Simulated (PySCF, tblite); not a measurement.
# C₄H₁₁BrOSi₂: geometry, infrared bands and NMR shifts

What infrared bands and NMR shifts should C₄H₁₁BrOSi₂ (`O=C(CC[SiH3])C[SiH2]Br`) show?

Computed with tblite 0.8.0 and PySCF 2.14.0, with density-fitted response routines of our own, on a single molecule in the gas phase. Atoms count from 0, in the outputs and in this text.

### Step 1. Starting geometry

19 atoms, charge 0, multiplicity 1; geometry from: force field or distance geometry start.

Bonds of the start (Å): O0–C1 1.20, C1–C2 1.46, C2–C3 1.52, C3–Si4 1.85, C1–C5 1.50, C5–Si6 1.87, Si6–Br7 2.29, C2–H8 1.14, C2–H9 1.11, C3–H10 1.11, C3–H11 1.13, Si4–H12 1.48, Si4–H13 1.46, Si4–H14 1.48, C5–H15 1.11, C5–H16 1.10, Si6–H17 1.47, Si6–H18 1.48.

### Step 2. Geometry optimisation with GFN2-xTB

Job settings and geometry (Å):

```
{"job": {"kind": "relax", "xc": "GFN2-xTB", "basis": "xTB"}, "charge": 0, "multiplicity": 1}
O      0.213000     1.434900     0.332600
C      0.358100     0.255300     0.167800
C     -0.566600    -0.821400     0.528800
C     -1.834100    -0.885800    -0.307300
Si    -2.781100     0.683500    -0.051400
C      1.663600    -0.162900    -0.440800
Si     3.018800     0.611900     0.587100
Br     3.941600    -1.011700     1.904700
H     -0.894300    -0.590100     1.591800
H     -0.086000    -1.819400     0.627700
H     -1.500800    -0.955700    -1.364500
H     -2.436400    -1.795400    -0.017600
H     -4.008400     0.724400    -0.879100
H     -1.926400     1.820600    -0.372700
H     -3.175300     0.740200     1.372800
H      1.729800    -1.269700    -0.462500
H      1.695700     0.277300    -1.453000
H      2.498800     1.612700     1.536500
H      4.080300     1.160800    -0.278100
```

Started as:

```
$ OMP_NUM_THREADS=1 python probes_run.py task.json out
```

One launch serves the whole session: the jobs run in the order shown.

Log:

```text
step      E/eV     max force
  0    -702.21423    2.837
  1    -702.42888    0.908
  2    -702.46924    1.019
  3    -702.50804    0.576
  4    -702.53981    0.420
  5    -702.55141    0.313
  6    -702.56252    0.288
  7    -702.57060    0.259
  8    -702.57950    0.267
  9    -702.58883    0.293
 10    -702.59933    0.287
 11    -702.60843    0.280
 12    -702.61477    0.164
 13    -702.61915    0.157
 14    -702.62293    0.169
 15    -702.62617    0.150
 16    -702.62889    0.115
 17    -702.63117    0.125
 18    -702.63324    0.117
 19    -702.63504    0.105
 20    -702.63644    0.078
 21    -702.63754    0.081
 22    -702.63855    0.092
 23    -702.63956    0.081
 24    -702.64054    0.078
 25    -702.64153    0.091
 26    -702.64265    0.105
 27    -702.64384    0.082
 28    -702.64479    0.066
 29    -702.64543    0.064
 30    -702.64598    0.066
 31    -702.64672    0.092
 32    -702.64779    0.108
 33    -702.64908    0.105
 34    -702.65029    0.076
 35    -702.65134    0.077
 36    -702.65238    0.085
 37    -702.65360    0.098
 38    -702.65497    0.092
 39    -702.65623    0.071
 40    -702.65728    0.076
 41    -702.65828    0.074
 42    -702.65930    0.090
 43    -702.66039    0.087
 44    -702.66155    0.108
 45    -702.66265    0.100
 46    -702.66361    0.086
 47    -702.66445    0.086
 48    -702.66529    0.083
 49    -702.66617    0.077
 50    -702.66711    0.078
 51    -702.66815    0.084
 52    -702.66937    0.100
 53    -702.67092    0.125
 54    -702.67288    0.094
 55    -702.67410    0.071
 56    -702.67472    0.075
 57    -702.67564    0.085
 58    -702.67685    0.104
 59    -702.67854    0.099
 60    -702.68024    0.096
 61    -702.68172    0.077
 62    -702.68293    0.079
 63    -702.68401    0.077
 64    -702.68493    0.074
 65    -702.68568    0.068
 66    -702.68635    0.058
 67    -702.68707    0.068
 68    -702.68783    0.073
 69    -702.68838    0.046
 70    -702.68872    0.037
 71    -702.68903    0.048
 72    -702.68954    0.071
 73    -702.69033    0.097
 74    -702.69124    0.085
 75    -702.69193    0.052
 76    -702.69240    0.052
 77    -702.69297    0.056
 78    -702.69403    0.102
 79    -702.69602    0.143
 80    -702.69908    0.159
 81    -702.70252    0.130
 82    -702.70548    0.116
 83    -702.70738    0.099
 84    -702.70797    0.172
 85    -702.71058    0.136
 86    -702.71295    0.101
 87    -702.71675    0.110
 88    -702.71872    0.107
 89    -702.72055    0.093
 90    -702.72282    0.092
 91    -702.72494    0.092
 92    -702.72688    0.104
 93    -702.72937    0.102
 94    -702.73206    0.101
 95    -702.73494    0.097
 96    -702.73731    0.096
 97    -702.73880    0.190
 98    -702.74054    0.155
 99    -702.74254    0.105
100    -702.74458    0.076
101    -702.74689    0.089
102    -702.74823    0.074
103    -702.74912    0.067
104    -702.74981    0.070
105    -702.75040    0.080
106    -702.75100    0.069
107    -702.75182    0.054
108    -702.75285    0.064
109    -702.75398    0.086
110    -702.75504    0.090
111    -702.75599    0.076
112    -702.75702    0.087
113    -702.75844    0.096
114    -702.76087    0.145
115    -702.76367    0.147
116    -702.76605    0.126
117    -702.76817    0.118
118    -702.77018    0.103
119    -702.77184    0.111
120    -702.77489    0.136
121    -702.77812    0.167
122    -702.78052    0.129
123    -702.78214    0.089
124    -702.78316    0.114
125    -702.78382    0.091
126    -702.78424    0.040
127    -702.78462    0.049
128    -702.78490    0.049
129    -702.78531    0.036
130    -702.78563    0.035
131    -702.78598    0.052
132    -702.78634    0.066
133    -702.78670    0.056
134    -702.78700    0.036
135    -702.78722    0.025
136    -702.78739    0.034
137    -702.78753    0.032
138    -702.78769    0.025
139    -702.78788    0.024
140    -702.78805    0.026
141    -702.78818    0.029
142    -702.78828    0.025
143    -702.78838    0.022
144    -702.78850    0.026
145    -702.78864    0.031
146    -702.78881    0.033
147    -702.78903    0.048
148    -702.78936    0.064
149    -702.78984    0.068
150    -702.79045    0.056
151    -702.79111    0.059
152    -702.79174    0.053
153    -702.79235    0.055
154    -702.79294    0.064
155    -702.79356    0.069
156    -702.79437    0.066
157    -702.79545    0.109
158    -702.79712    0.165
159    -702.79863    0.133
160    -702.80005    0.084
161    -702.80067    0.078
162    -702.80132    0.053
163    -702.80203    0.047
164    -702.80251    0.067
165    -702.80296    0.051
166    -702.80342    0.046
167    -702.80384    0.049
168    -702.80438    0.061
169    -702.80496    0.056
170    -702.80532    0.037
171    -702.80554    0.034
172    -702.80575    0.027
173    -702.80593    0.027
174    -702.80604    0.019
175    -702.80611    0.015
176    -702.80617    0.014
177    -702.80622    0.016
178    -702.80629    0.023
179    -702.80637    0.024
180    -702.80644    0.028
181    -702.80650    0.017
182    -702.80655    0.013
183    -702.80660    0.015
184    -702.80664    0.019
185    -702.80668    0.023
186    -702.80672    0.019
187    -702.80676    0.016
188    -702.80684    0.018
189    -702.80695    0.031
190    -702.80711    0.035
191    -702.80728    0.032
192    -702.80746    0.031
193    -702.80766    0.041
194    -702.80788    0.047
195    -702.80813    0.047
196    -702.80835    0.048
197    -702.80857    0.044
198    -702.80881    0.036
199    -702.80905    0.038
200    -702.80926    0.030
201    -702.80945    0.028
202    -702.80969    0.041
203    -702.81007    0.067
204    -702.81049    0.064
205    -702.81094    0.044
206    -702.81119    0.035
207    -702.81142    0.034
208    -702.81167    0.040
209    -702.81203    0.049
210    -702.81237    0.045
211    -702.81268    0.044
212    -702.81290    0.039
213    -702.81308    0.045
214    -702.81327    0.033
215    -702.81350    0.031
216    -702.81364    0.026
217    -702.81378    0.026
218    -702.81393    0.024
219    -702.81401    0.024
220    -702.81413    0.024
221    -702.81423    0.019
222    -702.81431    0.019
223    -702.81435    0.016
224    -702.81437    0.013
225    -702.81439    0.009
```

Relaxation path: (not every step is listed)

```tsv
step	energy from step 0 (eV)	largest force (eV/Å)
0	0.0000	2.8369
1	-0.2147	0.9081
2	-0.2550	1.0187
3	-0.2938	0.5760
4	-0.3256	0.4197
5	-0.3372	0.3135
6	-0.3483	0.2877
7	-0.3564	0.2592
8	-0.3653	0.2671
29	-0.4312	0.0636
50	-0.4529	0.0784
71	-0.4748	0.0481
92	-0.5127	0.1038
113	-0.5442	0.0958
134	-0.5728	0.0357
155	-0.5793	0.0687
176	-0.5919	0.0144
197	-0.5943	0.0440
218	-0.5997	0.0244
220	-0.5999	0.0235
221	-0.6000	0.0194
222	-0.6001	0.0190
223	-0.6001	0.0158
224	-0.6001	0.0130
225	-0.6002	0.0090
```

Close pairs (by a distance rule), those that changed most:

```tsv
bond	before (Å)	after (Å)	change (Å)
Si6–Br7	2.286	2.215	-0.071
C3–Si4	1.851	1.913	+0.063
C2–H8	1.136	1.096	-0.040
C3–H11	1.129	1.089	-0.040
C5–Si6	1.869	1.908	+0.039
C1–C2	1.464	1.500	+0.035
Si6–H17	1.474	1.450	-0.025
C3–H10	1.111	1.091	-0.020
```

The final coordinates are the input of the step that follows.

### Step 3. Harmonic vibrations with GFN2-xTB

Job settings and geometry (Å):

```
{"job": {"kind": "ir", "xc": "GFN2-xTB", "basis": "xTB"}, "charge": 0, "multiplicity": 1}
O     -0.117329     1.143048    -0.648317
C      0.400693     0.060520    -0.474868
C     -0.396521    -1.141203    -0.062930
C     -1.886921    -0.905652    -0.254928
Si    -2.463364     0.800550     0.391137
C      1.883709    -0.101140    -0.568139
Si     2.642060     0.817945     0.922474
Br     2.222945    -0.426603     2.705651
H     -0.178361    -1.314842     0.997434
H     -0.045234    -2.022928    -0.607929
H     -2.121597    -0.981899    -1.317540
H     -2.433538    -1.704048     0.244955
H     -3.796289     0.551543     0.969859
H     -2.634318     1.785676    -0.668533
H     -1.618244     1.248161     1.499783
H      2.181578    -1.148532    -0.593566
H      2.242808     0.392065    -1.470798
H      2.015035     2.104303     1.153434
H      4.093085     0.852285     0.805690
```

Log:

```text
mode    cm-1     km/mol
  1      21.1      1.89
  2      40.6      4.04
  3      57.0      9.72
  4      96.1      4.11
  5     131.6     13.78
  6     176.7     11.50
  7     186.3     19.33
  8     274.5      3.50
  9     293.4      0.72
 10     399.0      6.87
 11     417.5     13.50
 12     462.7     75.65
 13     494.4     13.81
 14     548.2     73.97
 15     572.3     20.95
 16     583.9     37.38
 17     654.3     11.95
 18     680.5    159.16
 19     690.0     23.30
 20     727.1    156.82
 21     748.2    197.66
 22     753.2    301.19
 23     775.9     29.27
 24     816.2    245.50
 25     844.1    329.42
 26     865.3    164.34
 27     885.9     27.13
 28     926.5     25.89
 29    1045.7     98.64
 30    1079.6     10.62
 31    1095.5      0.99
 32    1160.5     14.66
 33    1182.8    177.35
 34    1196.8     34.98
 35    1283.9      6.88
 36    1327.1     36.33
 37    1433.0      7.88
 38    1444.2      6.03
 39    1489.3      0.65
 40    1716.7    272.87
 41    2173.4    496.66
 42    2245.5    271.82
 43    2314.3    284.61
 44    2333.5    257.93
 45    2395.7    171.61
 46    2921.7     15.03
 47    2945.4     23.60
 48    2984.5     48.21
 49    2993.4     16.05
 50    2995.9     18.21
 51    3006.4     33.37
```

Which atoms move in the most intense modes:

```tsv
cm⁻¹	km/mol	atoms
753	301.2	H17 44 %, H18 41 %
816	245.5	C5 19 %, H15 17 %, H16 15 %
844	329.4	H12 34 %, H13 30 %, H14 26 %
1717	272.9	C1 62 %, O0 36 %
2173	496.7	H12 94 %
2246	271.8	H14 94 %
2314	284.6	H13 96 %
2334	257.9	H18 96 %
```

### Step 4. Shielding tensors: PBE0/pcSseg-1

Same as in step 3 but for these lines:

```diff
@@ -1,2 +1,2 @@
-{"job": {"kind": "ir", "xc": "GFN2-xTB", "basis": "xTB"}, "charge": 0, "multiplicity": 1}
+{"job": {"kind": "nmr", "xc": "PBE0", "basis": "pcSseg-1"}, "charge": 0, "multiplicity": 1}
 O     -0.117329     1.143048    -0.648317
```

Level: GIAO PBE0/pcSseg-1 NMR shielding, non-relativistic, gas phase.

Log:

```text
coarse grid: 73248 points
cycle   1  E = -3386.1741552873  dE = -4.009e-01  |g| = 1.041e+00  |ddm| = 3.974e+00
cycle   2  E = -3385.8045630808  dE =  3.696e-01  |g| = 1.620e+00  |ddm| = 2.286e+00
cycle   3  E = -3386.2873486009  dE = -4.828e-01  |g| = 3.943e-01  |ddm| = 1.944e+00
cycle   4  E = -3386.3143249560  dE = -2.698e-02  |g| = 8.762e-02  |ddm| = 3.392e-01
cycle   5  E = -3386.3160063528  dE = -1.681e-03  |g| = 2.392e-02  |ddm| = 9.469e-02
cycle   6  E = -3386.3161436302  dE = -1.373e-04  |g| = 4.459e-03  |ddm| = 2.343e-02
cycle   7  E = -3386.3161468003  dE = -3.170e-06  |g| = 1.582e-03  |ddm| = 4.596e-03
final grid: 152064 points
cycle   8  E = -3386.3161215460  dE =  4.924e-07  |g| = 2.345e-03  |ddm| = 4.527e-03
cycle   9  E = -3386.3161193240  dE =  2.222e-06  |g| = 4.102e-03  |ddm| = 5.192e-03
cycle  10  E = -3386.3161227203  dE = -3.396e-06  |g| = 5.926e-04  |ddm| = 3.431e-03
cycle  11  E = -3386.3161227930  dE = -7.273e-08  |g| = 3.589e-05  |ddm| = 4.859e-04
cycle  12  E = -3386.3161227933  dE = -3.074e-10  |g| = 9.945e-06  |ddm| = 4.681e-05
converged SCF energy = -3386.3161227933

GIAO shielding tensors (ppm)
atom      isotropic    diamagn.    paramagn.     s11        s22        s33       span
  0 O     -294.276     406.115    -700.391   -822.297   -402.672    342.141   1164.438
  1 C      -32.369     255.087    -287.457   -111.444    -86.766    101.102    212.546
  2 C      138.825     255.455    -116.630    116.614    127.022    172.838     56.223
  3 C      182.671     250.676     -68.005    175.307    179.141    193.565     18.257
  4 Si     422.453     878.445    -455.992    389.641    407.166    470.552     80.911
  5 C      147.567     257.645    -110.077    126.446    144.266    171.990     45.544
  6 Si     355.801     877.121    -521.319    313.545    371.275    382.583     69.039
  7 Br    2752.089    3125.847    -373.758   2588.101   2797.957   2870.209    282.108
  8 H       28.852      33.524      -4.671     24.393     26.638     35.526     11.133
  9 H       28.641      33.063      -4.422     23.348     29.957     32.617      9.269
 10 H       30.978      30.876       0.101     25.957     28.689     38.287     12.330
 11 H       30.998      30.095       0.902     25.740     28.818     38.435     12.696
 12 H       27.800      28.482      -0.682     23.955     25.610     33.835      9.880
 13 H       27.117      29.397      -2.280     23.512     25.517     32.324      8.812
 14 H       28.100      30.122      -2.022     24.257     28.735     31.309      7.052
 15 H       29.135      32.127      -2.992     26.838     28.842     31.725      4.886
 16 H       29.341      30.874      -1.533     25.814     26.948     35.260      9.446
 17 H       26.428      27.900      -1.472     22.526     24.434     32.325      9.799
 18 H       26.334      26.349      -0.015     21.403     24.683     32.917     11.514
```

It took 72 s on 1 thread of Arm Neoverse V1, shared host; peak memory 1 GiB.

Shifts follow as δ = σ(reference) − σ, with reference shieldings (ppm) from runs at the same level and on the same kind of geometry: 1H TMS 31.72, 13C TMS 186.9, 29Si TMS 349.2, 17O H2O 336.1, 79Br HBr 2622. The references are single molecules in the gas phase, so shifts against H2O, NH3, PH3, H3PO4 or CFCl3 are not on the usual liquid scales and can be off by tens of ppm. Atoms listed in one row are averaged.

```tsv
atoms	environment	σ (ppm)	δ (ppm)	δ scaled to CDCl3
C1	ketone carbonyl carbon	-32.4	219.3	212.1
C2	sp3 CH2 α to a carbonyl	138.8	48.1	45.0
C5	sp3 CH2 bonded to Si, α to a carbonyl	147.6	39.4	36.5
C3	sp3 CH2 bonded to Si	182.7	4.3	2.2
H17, H18	hydrogen on a silicon bonded to C, Br	26.38	5.34	–
H12, H13, H14	hydrogen on a silicon bonded to C	27.67	4.04	–
H8, H9	hydrogen on an sp3 CH2 α to a carbonyl	28.75	2.97	2.91
H15, H16	hydrogen on an sp3 CH2 bonded to Si, α to a carbonyl	29.24	2.48	2.44
H10, H11	hydrogen on an sp3 CH2 bonded to Si	30.99	0.73	0.79
O0	ketone oxygen	-294.3	630.4	–
Si6	silicon bonded to C, Br, 2 H	355.8	-6.6	–
Si4	silicon bonded to C, 3 H	422.5	-73.3	–
Br7	bromine bonded to Si	2752	-130	–
```

The scaled column applies a straight-line fit of computed shieldings to shifts measured in CDCl3, with any fitted terms for Cl, Br or S neighbours (root-mean-square error 0.16 ppm for H, 1.9 ppm for C).

The run also stored atomic charges by several schemes (e):

```tsv
atoms	Mulliken	IAO	Hirshfeld	ESP fit
O0	-0.39	-0.41	-0.18	-0.43
C1	0.16	0.39	0.17	0.50
C2	-0.24	-0.30	-0.08	-0.13
C3	-0.51	-0.54	-0.16	-0.21
Si4	0.54	0.61	0.28	0.44
C5	-0.49	-0.59	-0.16	-0.47
Si6	0.73	0.75	0.35	0.25
Br7	-0.37	-0.27	-0.10	-0.16
```

Mayer bond orders: O0–C1 1.89, C1–C2 0.97, C2–C3 1.05, C3–Si4 0.87, C1–C5 1.01, C5–Si6 0.86, Si6–Br7 0.93.

Orbitals, density, ELF and potential are computed afterwards from the orbital file.

Frontier orbitals at PBE0/pcSseg-1, with the share of their density that lies nearest to each atom:

```tsv
orbital	energy (eV)	lies on
HOMO	-7.63	O0 45 %; H12 13 %; C2, C5 about 8 % each
LUMO	-1.01	C1 42 %; O0 26 %
```

ELF in a plane through or near 7 of the atoms.

Ten even steps from ' ' (0.00) to '@' (1.00):
```
                                                        
                                                        
                  ..                                    
              ..##@@##::      ..--::                    
              ++@@@@@@%%    ..%%@@%%::........          
            ..**@@@@@@@@    ..%%@@@@==::++####--        
      ::####====%%@@@@++      ++@@##....@@@@@@%%        
      %%@@@@@@..--..++..  ..  ..%%::##==@@@@@@@@..      
    ::@@@@@@@@  ##--::  ..::    --..**::@@@@@@%%        
    ::@@@@@@@@--..::##::--==::  --%%%%++------::        
      **@@@@##--**%%##====****--++##%%##..              
        --::    --****--::##--::@@::..++..              
                ++@@@@==  ==::..%%==++**::              
                %%@@@@++  **@@%%==--++==..              
                %%@@@@::::@@@@@@..  ....                
                ..**--  ..@@@@@@                        
                          ==##==                        
                                                        
                                                        
                                                        
```
The map spans 13.6 Å across and 9.5 Å up, centred on the molecule. Atoms in the plane (x, y in Å): C2 (0.5, -1.1), C3 (2.0, -0.8), Si4 (2.4, 1.1), Si6 (-2.8, 0.8), H9 (0.3, -2.1), H17 (-2.3, 2.1), H18 (-4.2, 0.6).

On the surface of density 0.002 e/bohr³ the electrostatic potential runs from -1.26 V near O0 to 1.41 V near H16.

### Step 5. Results

| quantity | value |
| --- | --- |
| strongest single infrared mode (GFN2-xTB) | 2173 cm⁻¹, 497 km/mol |
| zero-point energy (GFN2-xTB) | 84.2 kcal/mol |
| 13C shifts against TMS (PBE0/pcSseg-1) | 219.3, 48.1, 39.4, 4.3 ppm |
| 1H shifts against TMS (PBE0/pcSseg-1, means over atoms taken as alike) | 5.34, 4.04, 2.97, 2.48, 0.73 ppm |
| 17O shifts against H2O (PBE0/pcSseg-1) | 630.4 ppm |
| 29Si shifts against TMS (PBE0/pcSseg-1) | -6.6, -73.3 ppm |
| 79Br shifts against HBr (PBE0/pcSseg-1) | -130 ppm |
| surface potential, least and greatest | -1.26 V and 1.41 V |

**Reading.** Over 225 steps the energy fell by 0.600 eV; of the close pairs, Si6–Br7 changed most, 2.286 to 2.215 Å. No mode is imaginary among the 51: a minimum at this level. The strongest single mode, at 2173 cm⁻¹, moves mainly H12. GFN2-xTB is a fitted tight-binding method: band positions and strengths are rough. Its intensities can rank the bands wrongly. C1 (ketone carbonyl carbon) lies farthest downfield among carbon, at 219.3 ppm; the double bond to the heteroatom, with no lone-pair donor beside it, deshields it most. At PBE0/pcSseg-1: The largest span, 1164 ppm, is at O0, where the paramagnetic term is -700 ppm. By nearest atom (PBE0/pcSseg-1), the HOMO sits on O0 45 %; H12 13 % and the LUMO on C1 42 %; O0 26 %. Spin-orbit coupling is left out, which matters for shieldings and couplings at and beside the heavy atoms.
